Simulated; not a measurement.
# Hf3GeO8: the cell at several levels of theory, part 3 of 3

The system is Hf3GeO8 in the tetragonal host structure, a generated structure that needn't be the ground state.

Plane waves. Earlier steps stand in the parts before.

### 4 PBEsol: cell and atoms

It starts from the cell of step 2.

File input.yaml:

```yaml
crystal:
  lattice:
    - [3.5366568622, 0.0, 0.0]
    - [0.0, 7.1110691772, 0.0]
    - [0.0, 0.0, 5.3921209466]
  atoms:
    - { symbol: Ge, position: [0.5, 0.0, 0.479928933] }
    - { symbol: Hf, position: [0.0, 0.7455813539, 0.0014989433] }
    - { symbol: O, position: [0.5, 0.7679087307, 0.3309517409] }
    - { symbol: O, position: [0.0, 0.0, 0.1414023706] }
    - { symbol: O, position: [0.0, 0.0, 0.6405582767] }
    - { symbol: O, position: [0.5, 0.7367455277, 0.820524188] }
    - { symbol: Hf, position: [0.5, 0.5, 0.5174723885] }
    - { symbol: Hf, position: [0.0, 0.2544186461, 0.0014989433] }
    - { symbol: O, position: [0.5, 0.2320912693, 0.3309517409] }
    - { symbol: O, position: [0.0, 0.5, 0.2127565177] }
    - { symbol: O, position: [0.0, 0.5, 0.701931769] }
    - { symbol: O, position: [0.5, 0.2632544723, 0.820524188] }
kpoints:
  mp_grid: { grid: [6, 4, 4] }
hamiltonian:
  xc: pbesol
scf:
  occupations: { method: fermi_dirac, width: 0.02 }
relax:
  f_tol: 0.005
  cell: {}
```

The log of the run:

```text
Engine: dft, x86_64-unknown-linux-gnu
Pseudopotentials: kind: paw
Pseudopotential: Ge, paw, valence charge 14, recommended cutoff 420 eV (normal), Ge.paw
Pseudopotential: Hf, paw, valence charge 26, recommended cutoff 420 eV (normal), Hf.paw
Pseudopotential: O, paw, valence charge 6, recommended cutoff 420 eV (normal), O.paw
Functional definition: PBEsol
  exchange = pbesol_x
  correlation = pbesol_c
Crystal: 12 atoms, lattice volume = 135.609 Å³
Basis set: ecut = 420 eV, 2615 PW (Γ), exchange–correlation on 48×96×80 points (8 copies of the dense FFT grid, shifted against one another)
Bands: 84, of which v1, the nominal top of the filled ones, is band 70 counted from 1 (69 counted from 0)
Symmetry: 4 space group operations
Space group: Pmm2 (ITA 25), of the structure as read, at distance tolerance 5.1e-5 Å
k-points: 36 of 96 (time reversal used)
Non-local potential: Ge, projectors of the file, l = 0: 2, l = 1: 2, l = 2: 3, l = 3: 1
Non-local potential: Hf, projectors of the file, l = 0: 3, l = 1: 2, l = 2: 2, l = 3: 3
Non-local potential: O, projectors of the file, l = 0: 2, l = 1: 2, l = 2: 1
PAW form: soft (Blöchl's): semilocal exchange-correlation on the pseudo side does not see the compensation charge
PAW frozen core: Ge, regenerated for the run's functional, and the local potential with it (the file was generated under x = pbe(κ = 0.804, μ = 0.2195149727645171), c = pbe(β = 0.06672455060314922))
PAW frozen core: Hf, regenerated for the run's functional, and the local potential with it (the file was generated under x = pbe(κ = 0.804, μ = 0.2195149727645171), c = pbe(β = 0.06672455060314922))
PAW frozen core: O, regenerated for the run's functional, and the local potential with it (the file was generated under x = pbe(κ = 0.804, μ = 0.2195149727645171), c = pbe(β = 0.06672455060314922))
PAW one-centre angular grid: Ge, 590 points (default); XC on 64 Gauss nodes
PAW one-centre angular grid: Hf, 590 points (default); XC on 64 Gauss nodes
PAW one-centre angular grid: O, 110 points (default); XC on 64 Gauss nodes
Initial density: superposition of atomic densities (neutral atoms: chi_scale 0, normalization atom), corrected by the library's trained network
Initial wavefunctions: pseudopotential atomic-orbital guess
Functional: x = pbesol(κ = 0.804, μ = 0.12345679012345678), c = pbesol(β = 0.046)
SCF iter   1: F=—  HF=-55549.526477 eV  |F-HF|=—  |Δ(HF+E_count)|=         —  Δρ=1.99e-2  dr2=4.76e-1  ethr=1.77e-3  ⟨swp⟩=6.0  Hψ=9542  notcnv=0  defer=119
preconditioner: auto → Resta (q_TF=auto, 2.743 Å⁻¹)  ε∞=5.1  [insulator: Δε(μ)=1.837 eV  Ē_g=18.247 eV  σ=0.020 eV  W_gap=1.00  n_scr=44 (ndim 8)  ℏωp=36.9 eV  f_vac=0.053  D(μ)=0.00/eV (n_scr^D=0)  ε∞_Penn≈5.1]
SCF iter   2: F=—  HF=-55549.407465 eV  |F-HF|=—  |Δ(HF+E_count)|=   1.19e-1  Δρ=3.97e-3  dr2=1.45e-2  ethr=3.40e-4  ⟨swp⟩=2.0  Hψ=5293  notcnv=0  defer=266
SCF iter   3: F=—  HF=-55549.405497 eV  |F-HF|=—  |Δ(HF+E_count)|=   1.97e-3  Δρ=2.01e-3  dr2=5.36e-3  ethr=1.03e-5  ⟨swp⟩=2.0  Hψ=4644  notcnv=0  defer=266
SCF iter   4: F=—  HF=-55549.405775 eV  |F-HF|=—  |Δ(HF+E_count)|=   2.78e-4  Δρ=1.10e-3  dr2=1.59e-3  ethr=3.83e-6  ⟨swp⟩=2.0  Hψ=5440  notcnv=0  defer=266
SCF iter   5: F=—  HF=-55549.405272 eV  |F-HF|=—  |Δ(HF+E_count)|=   5.03e-4  Δρ=3.23e-4  dr2=1.73e-4  ethr=1.14e-6  ⟨swp⟩=2.0  Hψ=4373  notcnv=0  defer=266
SCF iter   6: F=—  HF=-55549.403855 eV  |F-HF|=—  |Δ(HF+E_count)|=   1.42e-3  Δρ=1.07e-4  dr2=1.96e-5  ethr=1.23e-7  ⟨swp⟩=2.0  Hψ=5277  notcnv=0  defer=266
SCF iter   7: F=—  HF=-55549.404387 eV  |F-HF|=—  |Δ(HF+E_count)|=   5.32e-4  Δρ=4.19e-5  dr2=2.45e-6  ethr=1.40e-8  ⟨swp⟩=2.0  Hψ=4935  notcnv=0  defer=266
SCF iter   8: F=—  HF=-55549.404388 eV  |F-HF|=—  |Δ(HF+E_count)|=   9.87e-7  Δρ=3.07e-5  dr2=1.06e-6  ethr=1.75e-9  ⟨swp⟩=2.0  Hψ=4846  notcnv=0  defer=266
SCF iter   9: F=-55549.404388 eV  HF=-55549.404388 eV  |F-HF|=1.28e-8  |Δ(HF+E_count)|=   2.29e-7  Δρ=6.82e-6  dr2=5.86e-8  ethr=7.14e-11  ⟨swp⟩=3.2  Hψ=12966  notcnv=0
SCF 1 converged in 9 iterations: F = -55549.404388 eV  dr2 = 5.86e-8
relax step   1: F+E_penalty+E_count = -55549.40438771 eV  Δ(F+E_penalty+E_count) = +0.000e0 eV  max|allowed force component| = 8.156e-2 eV/Å  Δτ_max = 0.0000 Å  P = -7.149 GPa  Ω = 135.609 Å³  (9 SCF iters, dr2 threshold 1.00e-7 eV, accepted)
[... from here on, the SCF cycles and remarks between the steps are left out ...]
relax step   2: F+E_penalty+E_count = -55549.53794603 eV  Δ(F+E_penalty+E_count) = -1.336e-1 eV  max|allowed force component| = 3.013e-1 eV/Å  Δτ_max = 0.0369 Å  P = +1.775 GPa  Ω = 129.592 Å³  energy of the carried Pulay correction = +3.044e-2 eV  (8 SCF iters, dr2 threshold 1.20e-6 eV, accepted)
relax step   3: F+E_penalty+E_count = -55549.54470170 eV  Δ(F+E_penalty+E_count) = -6.756e-3 eV  max|allowed force component| = 6.273e-2 eV/Å  Δτ_max = 0.0189 Å  P = +0.186 GPa  Ω = 130.395 Å³  energy of the carried Pulay correction = +2.630e-2 eV  (6 SCF iters, dr2 threshold 1.20e-6 eV, accepted)
relax step   4: F+E_penalty+E_count = -55549.54593658 eV  Δ(F+E_penalty+E_count) = -1.235e-3 eV  max|allowed force component| = 4.012e-2 eV/Å  Δτ_max = 0.0037 Å  P = -0.037 GPa  Ω = 130.397 Å³  energy of the carried Pulay correction = +2.629e-2 eV  (4 SCF iters, dr2 threshold 8.49e-7 eV, accepted)
relax step   5: F+E_penalty+E_count = -55549.54564990 eV  Δ(F+E_penalty+E_count) = +2.867e-4 eV  max|allowed force component| = 1.335e-1 eV/Å  Δτ_max = 0.0081 Å  P = -0.247 GPa  Ω = 130.354 Å³  energy of the carried Pulay correction = +2.651e-2 eV  (7 SCF iters, dr2 threshold 1.01e-7 eV, rejected (line search))
relax step   6: F+E_penalty+E_count = -55549.54708687 eV  Δ(F+E_penalty+E_count) = -1.150e-3 eV  max|allowed force component| = 2.859e-2 eV/Å  Δτ_max = 0.0040 Å  P = -0.024 GPa  Ω = 130.282 Å³  energy of the carried Pulay correction = +2.688e-2 eV  (10 SCF iters, accepted)
relax step   7: F+E_penalty+E_count = -55549.54766011 eV  Δ(F+E_penalty+E_count) = -5.732e-4 eV  max|allowed force component| = 8.295e-3 eV/Å  Δτ_max = 0.0053 Å  P = +0.004 GPa  Ω = 130.204 Å³  energy of the carried Pulay correction = +2.728e-2 eV  (6 SCF iters, dr2 threshold 5.11e-8 eV, accepted)
relax step   8: F+E_penalty+E_count = -55549.54768133 eV  Δ(F+E_penalty+E_count) = -2.122e-5 eV  max|allowed force component| = 3.659e-3 eV/Å  Δτ_max = 0.0010 Å  P = -0.004 GPa  Ω = 130.202 Å³  energy of the carried Pulay correction = +2.729e-2 eV  (6 SCF iters, dr2 threshold 4.30e-9 eV, accepted)
relax step   9: F+E_penalty+E_count = -55549.52519352 eV  Δ(F+E_penalty+E_count) = +2.249e-2 eV  max|allowed force component| = 3.637e-3 eV/Å  Δτ_max = 0.0000 Å  P = -0.302 GPa  Ω = 130.202 Å³  stress off target by 3.38e-1 GPa  SCF on the basis re-selected at this cell (its energy is not comparable with the rows above)  (8 SCF iters)
relax step  10: F+E_penalty+E_count = -55549.52684040 eV  Δ(F+E_penalty+E_count) = -1.647e-3 eV  max|allowed force component| = 1.370e-2 eV/Å  Δτ_max = 0.0024 Å  P = +0.106 GPa  Ω = 129.921 Å³  energy of the carried Pulay correction = +1.454e-3 eV  (6 SCF iters, dr2 threshold 2.85e-7 eV, accepted)
relax step  11: F+E_penalty+E_count = -55549.52661819 eV  Δ(F+E_penalty+E_count) = +2.222e-4 eV  max|allowed force component| = 4.127e-3 eV/Å  Δτ_max = 0.0008 Å  P = +0.006 GPa  Ω = 129.969 Å³  energy of the carried Pulay correction = +1.202e-3 eV  (5 SCF iters, dr2 threshold 4.04e-8 eV, accepted)
relax step  12: F+E_penalty+E_count = -55549.52561507 eV  Δ(F+E_penalty+E_count) = +1.003e-3 eV  max|allowed force component| = 4.135e-3 eV/Å  Δτ_max = 0.0000 Å  P = -0.003 GPa  Ω = 129.969 Å³  stress off target by 1.21e-2 GPa  SCF on the basis re-selected at this cell (its energy is not comparable with the rows above)  (6 SCF iters)
basis re-selected at this cell: Δ(F+E_penalty+E_count) = +1.003e-3 eV, ΔP = -0.009 GPa vs the last step (what re-selecting the basis moved, of the pressure what is left beyond the Pulay correction that the steps carried, after the strain that the cell walked since its last selection, with what the two solves' SCF thresholds leave and, on support functions, any second-order correction that the steps lacked; it is no measure of the basis error at this ecutwfc). This SCF's stress stands 1.21e-2 GPa from its target on what of the cell is left free (relax.cell.stress_tol is 5.00e-2 GPa) and its largest allowed force component is 4.14e-3 eV/Å (relax.f_tol is 5.00e-3 eV/Å): within both
SCF converged after 6 iterations
Free energy (F): -55549.525615 eV
Harris-Foulkes:  -55549.525615 eV  (|F-HF|=7.28e-12)
Internal energy: -55549.525615 eV  (E = F + TS)
E sigma→0 (E₀):  -55549.525615 eV
Fermi energy:    14.499168 eV
--- Per-component energies (eV) ---
  E_band       = -62.146194
  E_kinetic    = 2779.240815
  E_local      = -20988.740274  (includes V_loc(G=0)·N_el)
  E_nonlocal   = -2899.147655
  E_hartree    = 9501.349765
  E_xc         = -1550.484246
  E_vxc        = -1610.700198  (∫ρ·V_xc dr)
  E_paw        = -23625.319145  (= ΣΔE_a)
  E_vpaw       = 3654.481099  (= ΣTr[D̂ρ^β])
  E_aug_tail   = 0.020135  (compensation charges beyond the density's cutoff)
  E_ewald      = -18771.398524
  E_core_change = 4.953514  (= ΣΔE_core)
  E_smearing   = -0.000000  (= −TS)
  E_closure    = 0.000000  (closes the sum)
  Σ components = -55549.525615   (vs F -55549.525615, Δ=0.00e0)
--- Forces (eV/Å), atoms counted from 1 ---
  atom   1  Ge     0.00000000     0.00000000    -0.00065578
  atom   2  Hf     0.00000000     0.00112849    -0.00109715
  atom   3  O      0.00000000    -0.00281332     0.00046842
  atom   4  O      0.00000000     0.00000000    -0.00238414
  atom   5  O      0.00000000     0.00000000     0.00413527
  atom   6  O      0.00000000     0.00076347     0.00074168
  atom   7  Hf     0.00000000     0.00000000    -0.00124323
  atom   8  Hf     0.00000000    -0.00112849    -0.00109715
  atom   9  O      0.00000000     0.00281332     0.00046842
  atom  10  O      0.00000000     0.00000000    -0.00371298
  atom  11  O      0.00000000     0.00000000     0.00363601
  atom  12  O      0.00000000    -0.00076347     0.00074168
  max |Σ_I F_I| component: 1.07e-6 eV/Å
--- Stress (GPa, compression-positive) ---
        0.008807       0.000000       0.000000
        0.000000      -0.004993       0.000000
        0.000000       0.000000      -0.012079
  P = ⅓ Tr σ = -0.0028 GPa (-0.028 kbar)
--- Band table (eV; the first three rows and the last of 36) ---
  k-point 0: bands = ["-47.0648", "-46.5404", "-46.5334", "-15.9903", "-15.8204", "-15.7262", "-15.6541", "-15.4151", "-15.4133", "-15.2608", "-15.2538", "-15.2401", "-10.6194", "-10.6170", "-10.5713", "-10.5582", "-10.4088", "-5.2229", "-3.8513", "-3.7606", "-3.0555", "-2.9349", "-2.8872", "-2.7901", "-2.2952", "3.0512", "3.0516", "3.0553", "3.0759", "3.0803", "3.1003", "3.1267", "3.5796", "3.5956", "3.5957", "3.5995", "3.6018", "3.6143", "3.6188", "3.6271", "3.6302", "3.6352", "3.6376", "3.6573", "3.6578", "3.7265", "6.8366", "7.8692", "8.2635", "8.5382", "8.8215", "9.0585", "9.3054", "9.6347", "9.6980", "10.3054", "10.4934", "10.8549", "11.0002", "11.5006", "11.8094", "11.9137", "12.0173", "12.1104", "12.1890", "12.6257", "12.7665", "13.2031", "13.2494", "13.4289", "15.5166", "18.4186", "18.4902", "18.8033", "19.1940", "19.3940", "19.6109", "19.7720", "20.5963", "21.2397", "21.3399", "21.5651", "22.0170", "22.6842"]
[... 3 lines left out ...]
--- Relaxed structure (10 steps of the walk, 9 accepted, 2 SCFs on fresh bases) ---
  F+E_penalty+E_count = -55549.52561507 eV   max|allowed force component| = 4.135e-3 eV/Å   (the final SCF, on the basis selected at the relaxed cell)
  cell:  # Å, volume = 129.9695 Å³
    - [3.496615038008981, 0.0, 0.0]
    - [0.0, 7.040029622750143, 0.0]
    - [0.0, 0.0, 5.279818682458711]
  atoms:
    - { symbol: Ge, position: [0.5, -5.717506109849916e-21, 0.4818078498714] }
    - { symbol: Hf, position: [-3.261701190002821e-36, 0.7465004294321137, 0.0016966852550477684] }
    - { symbol: O, position: [0.5, 0.7676669704706665, 0.3262273755580445] }
    - { symbol: O, position: [6.948841665658183e-36, -5.717506109849916e-21, 0.1495337919011218] }
    - { symbol: O, position: [6.948841665658183e-36, -5.717506109849916e-21, 0.6450140701647078] }
    - { symbol: O, position: [0.5, 0.7405719158181756, 0.8141655114666643] }
    - { symbol: Hf, position: [0.5, 0.5, 0.5161579265694759] }
    - { symbol: Hf, position: [-6.665215475223156e-36, 0.2534995705678863, 0.0016966852550477684] }
    - { symbol: O, position: [0.5, 0.23233302952933352, 0.3262273755580445] }
    - { symbol: O, position: [6.948841665658183e-36, 0.5, 0.21594285371552172] }
    - { symbol: O, position: [6.948841665658183e-36, 0.5, 0.7073643631182591] }
    - { symbol: O, position: [0.5, 0.2594280841818245, 0.8141655114666643] }
```

It took 30 s on 1 × NVIDIA H100 80GB HBM3 with 2 threads of AMD EPYC 7R13 (Zen 3), shared host; peak host memory 1.3 GiB.

Ionic steps:

| step | energy change (meV/atom) | largest force (eV/Å) | pressure (GPa) | volume (Å³/atom) |
| --- | --- | --- | --- | --- |
| 1 | 0.0 | 0.0816 | -7.15 | 11.301 |
| 2 | -11.1 | 0.3013 | 1.78 | 10.799 |
| 3 | -11.7 | 0.0627 | 0.19 | 10.866 |
| 4 | -11.8 | 0.0401 | -0.04 | 10.866 |
| 5* | -11.8 | 0.1336 | -0.25 | 10.863 |
| 6 | -11.9 | 0.0286 | -0.02 | 10.857 |
| 7 | -11.9 | 0.0083 | 0.00 | 10.850 |
| 8 | -11.9 | 0.0037 | 0.00 | 10.850 |
| 9 | -10.1 | 0.0036 | -0.30 | 10.850 |
| 10 | -10.2 | 0.0137 | 0.11 | 10.827 |
| 11 | -10.2 | 0.0041 | 0.01 | 10.831 |
| 12 | -10.1 | 0.0041 | 0.00 | 10.831 |

A star marks a trial step that the optimiser took back.

Steps 9, 12 solve the same cell on a plane-wave basis chosen anew, so the energy can jump there without a move.

The table lists every geometry solved, with passes on a fresh basis, whose energies don't compare exactly with the rows above.

|  | before | after | change |
| --- | --- | --- | --- |
| a (Å) | 3.537 | 3.497 | -1.13 % |
| b (Å) | 7.111 | 7.040 | -1.00 % |
| c (Å) | 5.392 | 5.280 | -2.08 % |
| volume (Å³/atom) | 11.301 | 10.831 | -4.16 % |
| shortest distance (Å) | 1.836 | 1.830 | -0.28 % |
| space group | Pmm2 | Pmm2 | same |

### 5 Results

This closing draws on all 3 parts.

| level | a (Å) | b (Å) | c (Å) | volume (Å³/atom) | space group | SCF geometries |
| --- | --- | --- | --- | --- | --- | --- |
| PBE | 3.537 | 7.111 | 5.392 | 11.301 | Pmm2 | 20 |
| r2SCAN | 3.498 | 7.053 | 5.332 | 10.962 | Pmm2 | 10 |
| PBEsol | 3.497 | 7.040 | 5.280 | 10.831 | Pmm2 | 12 |

From the start to the first minimum the volume moved by +16.1 %. The volume runs from PBEsol (least) to PBE (most), a spread of 4.3 %, or 1.4 % in length if all axes shared it alike. The meshes differ: PBE 6×4×6, r2SCAN 6×4×4, PBEsol 6×4×4.
